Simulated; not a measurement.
# C3H7I (1-iodopropane): HF/STO-3G

Aim: the electronic atomisation energy of C3H7I (1-iodopropane) at HF/STO-3G, from 4 runs. 

The calculation is run with an electronic-structure code.

43 further runs of the same task are left out: 1 that didn't finish, 42 set aside as unsound or not needed.

## 1. The system as given

C3H7I has 11 atoms, charge 0, and is taken as a singlet. SMILES: `CCCI`. The shape is that of a PBE0-D4/def2-TZVP optimisation. This is one conformer, not always the lowest.

Bond lengths: C1–C2 1.517 Å, C2–C3 1.510 Å, C3–I4 2.153 Å, C1–H5 1.092 Å, C1–H6 1.092 Å, C1–H7 1.094 Å, C2–H8 1.094 Å, C2–H9 1.098 Å, C3–H10 1.089 Å, C3–H11 1.087 Å. Some angles: C1–C2–C3 114.5°, C2–C3–I4 113.1°, C1–C2–H8 110.4°, C1–C2–H9 109.5°, C3–C2–H8 109.5°, C3–C2–H9 106.4°, C2–C1–H5 110.9°, C2–C1–H6 111.1°, C2–C1–H7 111.1°, C2–C3–H10 112.4°.

## 2. The energy at HF/STO-3G

File in.yaml:

```yaml
basis:
  gaussian:
    orbitals: STO-3G
crystal:
  periodic: [false, false, false]
  atoms:
    - {symbol: C, position_ang: [-0.125200, 1.299500, -0.133500]}
    - {symbol: C, position_ang: [0.263600, -0.096100, -0.582400]}
    - {symbol: C, position_ang: [0.133400, -1.155500, 0.486200]}
    - {symbol: I, position_ang: [-1.903200, -1.498100, 1.094200]}
    - {symbol: H, position_ang: [0.037200, 2.024800, -0.933000]}
    - {symbol: H, position_ang: [-1.178800, 1.342200, 0.150800]}
    - {symbol: H, position_ang: [0.467000, 1.614400, 0.730200]}
    - {symbol: H, position_ang: [-0.318100, -0.389200, -1.461100]}
    - {symbol: H, position_ang: [1.316300, -0.099900, -0.895100]}
    - {symbol: H, position_ang: [0.654300, -0.885400, 1.403800]}
    - {symbol: H, position_ang: [0.478900, -2.129600, 0.148100]}
hamiltonian:
  xc: hf
accuracy: high
output: {orbitals: {seedname: orbitals}}
```

On the command line:

```sh
$ dft run in.yaml --threads 1 --pin off --max-ram 3480MiB --events-out events.jsonl --progress --plain --runs-dir runs
```

The program printed:

```text
Warning: RAYON_NUM_THREADS=1 ignored (pool sized by the plan → 1); use --threads N
Functional definition: HF
  name "HF"
  exchange = exact_x
  correlation = 0
837 factors; integrals over basis functions are off by at most 5.1e-9 eV
mean field evaluation 1: about -189579.8184 eV, gradient 1.8e1 eV
mean field evaluation 2: about -189580.0578 eV, gradient 1.8e1 eV
mean field evaluation 4: about -189581.6258 eV, gradient 1.4e0 eV
mean field evaluation 8: about -189581.6371 eV, gradient 2.4e-2 eV
mean field -189581.63706904 eV, -6966.9966592381 hartree, gradient 6.9e-8 eV, S^2 0.000000; 0 other end points of the search recorded, 0 dependent functions left out
reference -189581.63706904 eV, -6966.9966592381 hartree; 39, 39 occupied and 10, 10 virtual orbitals, 837 factors
Total energy: -189581.63706904 eV, -6966.9966592381 hartree
```

It took 0.88 s on 1 thread of Arm Neoverse V2, shared host; peak memory 0.11 GiB.

## 3. The C atom, same level

File job.yaml:

```yaml
crystal:
  periodic: [false, false, false]
  atoms:
    - {symbol: C, position_ang: [0.000000, 0.000000, 0.000000]}
basis:
  gaussian:
    orbitals: STO-3G
magnetization:
  spin_polarized: true
  initial_magnetization: 2
accuracy: high
hamiltonian:
  xc: hf
```

Run the same way, it converges to -37.19839 Eh (log not shown).

## 4. The H atom at the same level

File input.yaml:

```yaml
crystal:
  periodic: [false, false, false]
  atoms:
    - symbol: H
      position_ang: [0.000000, 0.000000, 0.000000]
basis:
  gaussian:
    orbitals: STO-3G
magnetization:
  spin_polarized: true
  initial_magnetization: 1
hamiltonian:
  xc: hf
accuracy: high
```

Run the same way, it converges to -0.46658 Eh (log not shown).

## 5. The I atom at the same level

File run.yaml:

```yaml
crystal:
  periodic: [false, false, false]
  atoms:
    - {symbol: I, position_ang: [0.000000, 0.000000, 0.000000]}
basis:
  gaussian:
    orbitals: STO-3G
magnetization:
  spin_polarized: true
  initial_magnetization: 1
hamiltonian:
  xc: hf
accuracy: high
```

Run the same way, it converges to -6850.67625 Eh (log not shown).

## 6. What came out

Level: HF/STO-3G.

| quantity | value |
| --- | --- |
| molecule: total energy | -6966.99666 Eh |
| molecule: HOMO energy | -7.24 eV |
| molecule: LUMO energy | 8.19 eV |
| molecule: HOMO–LUMO gap | 15.43 eV |
| C atom: total energy | -37.19839 Eh |
| C atom: ⟨S²⟩ | 2.000 |
| H atom: total energy | -0.46658 Eh |
| H atom: ⟨S²⟩ | 0.750 |
| I atom: total energy | -6850.67625 Eh |
| I atom: ⟨S²⟩ | 0.750 |
| electronic atomisation energy | 39.706 eV |

What this shows: Taking the molecule apart into free atoms costs 39.71 eV (3831 kJ/mol), before zero-point energy and without spin-orbit coupling. Hartree–Fock lacks the correlation of the bonding pairs, which as a rule makes this value much too low; in minimal bases other errors can mask that. In a minimal basis such a difference can be off by several eV, whatever the method. Relativity is left out (molecule) although the molecule holds a heavy atom. Relativity is left out (I atom) although the molecule holds a heavy atom.
